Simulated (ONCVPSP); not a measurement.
# Pseudopotential generation for Cu: ONCV, PBE

Aim: build the potential from the settings below, then test how well it stands in for the atom: other configurations, scattering, ghost states and the plane-wave cutoff that it needs.

Program: ONCVPSP 4.0.1.1 (patched build). Reference atom: PBE, scalar-relativistic, spherical and spin-unpolarised. All values are calculated.

### Step 1. The atom and the settings

The settings as typed:

- element: copper (Cu, Z = 29)
- type: optimised norm-conserving Vanderbilt (ONCV)
- frozen core: [Ne]
- valence charge: 19
- reference configuration: 3s2 3p6 3d10 4s1
- partial waves: 3s+4s: rc 1.10 bohr, ncon 4, nbas 7, qcut 11.3 1/bohr, 2 projectors; 3p: rc 0.80 bohr, ncon 3, nbas 6, qcut 9 1/bohr, 1 projector; 3d: rc 1.05 bohr, ncon 3, nbas 8, qcut 11.7 1/bohr, 1 projector
- local potential: polynomial inside 0.65 bohr (lpopt 4, dvloc0 0 Ha)
- core correction: not asked for

The outer shells as boxes (Hund's rule for the drawing; the calculation is spin-unpolarised):

```
[Ne] core
3s [↑↓]
3p [↑↓][↑↓][↑↓]
3d [↑↓][↑↓][↑↓][↑↓][↑↓]
4s [↑ ]
```

An earlier all-electron run gives the scale for the radii.

All-electron outer shells of the reference configuration (PBE, scalar-relativistic, ld1.x):

```tsv
shell	level (eV)	outermost node (bohr)	outermost maximum (bohr)
2p	-916.98	–	0.16
3s	-114.70	0.29	0.61
3p	-72.14	0.26	0.62
3d	-5.04	–	0.60
4s	-4.61	0.89	2.27
4p	-0.70	0.97	3.65
```

### Step 2. Generation

The input, Cu.dat:

```
# ATOM AND REFERENCE CONFIGURATION
# atsym  z   nc   nv     iexc    psfile
  Cu 29.00    3    4        4      upf
#
#   n    l    f
    1    0    2.00
    2    0    2.00
    2    1    6.00
    3    0    2.00
    3    1    6.00
    3    2   10.00
    4    0    1.00
#
# PSEUDOPOTENTIAL AND OPTIMIZATION
# lmax
    2
#
#   l,   rc,      ep,       ncon, nbas, qcut
    0    1.10    0.00    4    7   11.30
    1    0.80    0.00    3    6    9.00
    2    1.05    0.00    3    8   11.70
#
# LOCAL POTENTIAL
# lloc, lpopt,  rc(5),   dvloc0
    4    4    0.65    0.00
#
# VANDERBILT-KLEINMAN-BYLANDER PROJECTORs
# l, nproj, debl
    0    2    0.70
    1    1    2.30
    2    1    3.90
#
# MODEL CORE CHARGE
# icmod, fcfact, rcfact
    0    0.00    0.00
#
# LOG DERIVATIVE ANALYSIS
# epsh1, epsh2, depsh
   -6.00    5.00    0.04
#
# OUTPUT GRID
# rlmax, drl
    6.00    0.01
#
# TEST CONFIGURATIONS
# ncnf
    4
# nvcnf
#   n    l    f
    4
    3    0    2.00
    3    1    6.00
    3    2   10.00
    4    0    0.00
#
    4
    3    0    2.00
    3    1    6.00
    3    2    9.00
    4    0    0.00
#
    4
    3    0    2.00
    3    1    6.00
    3    2    8.00
    4    0    0.00
#
    4
    3    0    2.00
    3    1    6.00
    3    2    7.00
    4    0    0.00
#
```

Started as:

```sh
$ oncvpsp.x < Cu.dat > Cu.out
```

The output, Cu.out (without the consistency checks and plot data):

```text
ONCVPSP  (Optimized Norm-Conservinng Vanderbilt PSeudopotential)
scalar-relativistic version 4.0.1.1, modified

#   n    l    f        energy (Ha)
    1    0    2.00    -3.2527452E+02
    2    0    2.00    -3.9045224E+01
    2    1    6.00    -3.3698282E+01
    3    0    2.00    -4.2152924E+00
    3    1    6.00    -2.6512387E+00
    3    2   10.00    -1.8516466E-01
    4    0    1.00    -1.6941097E-01

Reference configufation results
  iterations    31
  all-electron total energy (Ha)   -1.65484922D+03

Begin loop to  construct optimized pseudo wave functions
and semi-local pseudopoentials for all angular momenta

Calculating optimized projector #   1

 for l=   0

    Fraction of norm inside rc  0.915403
    Optimizing pswf for qcut=  11.31 a_B^-1,  ecut=  63.96 Ha
    Residual kinetic energy error=  3.31D-06 Ha

    Energy error per electron        Cutoff
         Ha          eV             Ha
         0.01000     0.27211       35.14
         0.00100     0.02721       45.98
         0.00010     0.00272       54.11
         0.00001     0.00027       60.38

Calculating optimized projector #   2

 for l=   0

    Fraction of norm inside rc  0.025074
    Optimizing pswf for qcut=  11.31 a_B^-1,  ecut=  63.96 Ha
    Residual kinetic energy error=  1.59D-06 Ha

    Energy error per electron        Cutoff
         Ha          eV             Ha
         0.01000     0.27211       11.45
         0.00100     0.02721       37.40
         0.00010     0.00272       49.16
         0.00001     0.00027       57.68

Calculating optimized projector #   1

 for l=   1

    Fraction of norm inside rc  0.627218
    Optimizing pswf for qcut=   9.02 a_B^-1,  ecut=  40.64 Ha
    Residual kinetic energy error=  1.45D-03 Ha

    Energy error per electron        Cutoff
         Ha          eV             Ha
         0.01000     0.27211       33.60
         0.00100     0.02721       42.06
         0.00010     0.00272       76.96
         0.00001     0.00027      179.43

Calculating optimized projector #   1

 for l=   2

    Fraction of norm inside rc  0.627290
    Optimizing pswf for qcut=  11.71 a_B^-1,  ecut=  68.51 Ha
    Residual kinetic energy error=  4.47D-04 Ha

    Energy error per electron        Cutoff
         Ha          eV             Ha
         0.01000     0.27211       55.19
         0.00100     0.02721       64.71
         0.00010     0.00272      218.19

Construct Vanderbilt / Kleinmman-Bylander projectors

B matrix Hermiticity error, ll=   0
   1   2    4.2629E-04

  Orthonormal projector coefficients  2.0533E+01  3.9945E+00

Pseudoatom total energy -194.319655

Diagnostic tests using Vanderbilt-Kleinman-Bylander pseudopotentials
  1 or more projectors used as specified by nproj input data

   l    rcore       rmatch      e in        delta e   norm test  slope test

   0   1.1036626   1.1371722  -4.2152924   0.0000046   1.0002331   1.0002264
   0   1.1036626   1.1371722  -0.1694110   0.0000071   1.0000694   1.0000576

   1   0.8037914   0.8281963  -2.6512387  -0.0000486   0.9999932   1.0000771

   2   1.0520890   1.0840327  -0.1851647  -0.0002919   0.9999253   0.9994650

 Testing for bound ghosts
   n   l    E NL Schr. Eq   E Basis Diag.   E Cutoff

   1   0       -4.215288       -4.215271    155.68
   2   0       -0.169404        0.125343    155.68

   2   1       -2.651287       -2.646664    152.58

   3   2       -0.185457       -0.165455    232.98

 Testing for highly-localized positive-energy ghosts
       l    <radius>/rc     E Basis Diag.   E Cutoff

Test configuration 0

   n   l     f        eae           eps        diff
   1   0  2.0000 -325.27451999
   2   0  2.0000  -39.04522397
   2   1  6.0000  -33.69828223
   3   0  2.0000   -4.21529237   -4.21528772    4.65D-06
   3   1  6.0000   -2.65123870   -2.65128728   -4.86D-05
   3   2 10.0000   -0.18516466   -0.18545654   -2.92D-04
   4   0  1.0000   -0.16941097   -0.16940392    7.05D-06

    Total energies and differences
      AE_ref= -1.65484922D+03  AE_tst= -1.65484922D+03  dif=  0.00D+00
      PS_ref= -1.94319655D+02  PS_tst= -1.94319655D+02  dif= -1.11D-12
      PSP excitation error=  1.11D-12

Test configuration 1

   n   l     f        eae           eps        diff
   1   0  2.0000 -325.59186900
   2   0  2.0000  -39.35290449
   2   1  6.0000  -34.00678728
   3   0  2.0000   -4.53200588   -4.53131645    6.89D-04
   3   1  6.0000   -2.96913099   -2.96862398    5.07D-04
   3   2 10.0000   -0.50194273   -0.50229671   -3.54D-04

    Total energies and differences
      AE_ref= -1.65484922D+03  AE_tst= -1.65454971D+03  dif=  3.00D-01
      PS_ref= -1.94319655D+02  PS_tst= -1.94020239D+02  dif=  2.99D-01
      PSP excitation error=  9.70D-05

Test configuration 2

   n   l     f        eae           eps        diff
   1   0  2.0000 -326.21755518
   2   0  2.0000  -39.99094519
   2   1  6.0000  -34.64342349
   3   0  2.0000   -5.15541721   -5.15678850   -1.37D-03
   3   1  6.0000   -3.58743895   -3.58882057   -1.38D-03
   3   2  9.0000   -1.08881248   -1.08996627   -1.15D-03

    Total energies and differences
      AE_ref= -1.65484922D+03  AE_tst= -1.65376575D+03  dif=  1.08D+00
      PS_ref= -1.94319655D+02  PS_tst= -1.93235473D+02  dif=  1.08D+00
      PSP excitation error= -7.14D-04

Test configuration 3

psatom: WARNING lschvkbb convergence error n,l,iter=   3   2   3
ea(ii),et,emin,emax -1.854565E-01 -2.040022E-01 -2.040022E-01 -2.040022E-01
run_config: WARNING for fully non-local PS atom, stg. 1
 WARNING no output for configuration 4

Test configuration 4

psatom: WARNING lschvkbb convergence error n,l,iter=   3   2   3
ea(ii),et,emin,emax -1.854565E-01 -2.040022E-01 -2.040022E-01 -2.040022E-01
run_config: WARNING for fully non-local PS atom, stg. 1
 WARNING no output for configuration 5
```

Wall time 1.6 s (1 thread of Intel Xeon 6975P-C, shared host).

Partial waves on a coarse radial grid (AE all-electron, PS pseudo):

```tsv
r (bohr)	3p AE	3p PS	3s AE	3s PS
0.055	-0.3710	0.0266	0.1663	0.1307
0.110	-0.6437	0.1032	-0.4922	0.2639
0.165	-0.5675	0.2226	-0.7053	0.4009
0.220	-0.2704	0.3738	-0.5029	0.5414
0.275	0.1029	0.5429	-0.1034	0.6827
0.330	0.4607	0.7153	0.3293	0.8202
0.385	0.7581	0.8771	0.7064	0.9475
0.440	0.9803	1.0164	0.9926	1.0580
0.495	1.1283	1.1244	1.1827	1.1453
0.550	1.2115	1.1956	1.2869	1.2043
0.605	1.2433	1.2297	1.3231	1.2330
0.660	1.2355	1.2285	1.3078	1.2310
0.715	1.1995	1.1975	1.2568	1.2011
0.770	1.1444	1.1442	1.1826	1.1475
0.825	1.0770	1.0771	1.0950	1.0758
0.880	1.0031	1.0032	1.0012	0.9925
0.935	0.9265	0.9266	0.9063	0.9032
0.990	0.8501	0.8501	0.8139	0.8130
1.045	0.7756	0.7757	0.7260	0.7258
1.100	0.7046	0.7046	0.6441	0.6440
1.155	0.6377	0.6377	0.5689	0.5688
1.210	0.5753	0.5753	0.5005	0.5004
1.265	0.5177	0.5177	0.4390	0.4388
1.320	0.4648	0.4648	0.3839	0.3838
1.375	0.4165	0.4165	0.3349	0.3349
1.430	0.3727	0.3727	0.2916	0.2916
```

### Step 3. The configuration tests of the same run

2 tests gave no usable energy difference (3s2 3p6 3d8 4s0; 3s2 3p6 3d7 4s0).

Energies count from the reference configuration 3s2 3p6 3d10 4s1; the error is all-electron less pseudo.

| valence configuration | charge | ΔE all-electron (eV) | error AE − PS (meV) |
| --- | --- | --- | --- |
| 3s2 3p6 3d10 4s0 | +1 | 8.150 | +2.6 |
| 3s2 3p6 3d9 4s0 | +2 | 29.483 | -19 |

### Step 4. Does it scatter like the atom?

Taken from the files of the generation run. The phase is arctan(r·R′/R) of the radial function R, unwrapped, with energies in Ha. A pole is an energy at which the radial function vanishes at the test radius. The pseudo phase is shifted by a multiple of π to meet the all-electron one at the reference energy. Levels narrower than the energy grid can be missing from the poles. The last column is the largest difference on the grid between −0.5 and +0.5 Ha.

| channel | radius (bohr) | reference (Ha) | poles AE | poles PS | window around the reference with phases within 0.05 rad (Ha) | largest difference near zero (rad) |
| --- | --- | --- | --- | --- | --- | --- |
| s | 1.12 | -0.17 | -3.05 | -3.05 | the whole range | 0.000 |
| p | 0.81 | -2.65 | 3.29 | 3.08 | the whole range | 0.003 |
| d | 1.06 | -0.19 | 1.60 | 1.69 | below 3.4 | 0.003 |

Phases (rad) along the scan:

```tsv
E (Ha)	p AE	p PS	d AE	d PS
-5.96	0.067	0.056	1.189	1.192
-5.40	-0.187	-0.196	1.159	1.163
-4.84	-0.440	-0.446	1.121	1.127
-4.28	-0.665	-0.667	1.073	1.079
-3.72	-0.848	-0.849	1.006	1.015
-3.16	-0.993	-0.993	0.911	0.922
-2.60	-1.105	-1.105	0.764	0.778
-2.04	-1.195	-1.195	0.515	0.533
-1.48	-1.266	-1.266	0.084	0.101
-0.92	-1.324	-1.325	-0.501	-0.494
-0.36	-1.373	-1.375	-0.968	-0.968
0.20	-1.415	-1.417	-1.244	-1.243
0.76	-1.450	-1.454	-1.411	-1.407
1.32	-1.482	-1.486	-1.525	-1.515
1.88	-1.510	-1.515	-1.613	-1.596
2.44	-1.536	-1.542	-1.687	-1.661
3.00	-1.559	-1.567	-1.758	-1.720
3.56	-1.581	-1.591	-1.833	-1.775
4.12	-1.602	-1.614	-1.918	-1.833
4.68	-1.622	-1.636	-2.026	-1.896
```

### Step 5. Convergence and ghost test

From the same output: the cutoffs (Ha) at which the residual kinetic energy of the hardest occupied pseudo-wave falls to 1 and 0.1 mHa per electron are 65 Ha and 218 Ha.

The program's own ghost test: no bound ghost flagged; no localised positive-energy state flagged.

Cutoff (Ha) at which the first wave of each channel reaches a given error (Ha per electron):

```tsv
error	s	p	d
1.0e-02	35.1	33.6	55.2
3.2e-03	41.0	38.0	60.1
1.0e-03	46.0	42.1	64.7
3.2e-04	50.6	60.9	79.6
1.0e-04	54.1	77.0	218.2
3.2e-05	57.3	121.3	312.2
```

### Step 6. Outcome

```
                                                quantity                                            value
  cutoffs for 1 and 0.1 mHa per electron, occupied waves                                 65 Ha and 218 Ha
                                            bound ghosts                                       none found
                                          GHOST(+) flags                               none at low energy
                            largest test error (AE − PS)  -19 meV, for 3s2 3p6 3d9 4s0 (2 tests unsolved)
largest phase difference near zero energy, channels read                                        0.003 rad
```

What this shows: By total energies transferability is good where solved: the largest error is 19 meV on 29.5 eV, for 3s2 3p6 3d9 4s0. Of the tests 2 gave no usable energy difference, which is a warning in itself. By its cutoff, 65 Ha for the looser tolerance, it is hard. The tighter tolerance needs 218 Ha, and converged work needs a cutoff nearer that. At the looser tolerance the 3d wave is the slowest; 3s needs 46 Ha. No bound ghost shows below the valence levels. Near zero energy the phases of the channels with partial waves agree within 0.003 rad.
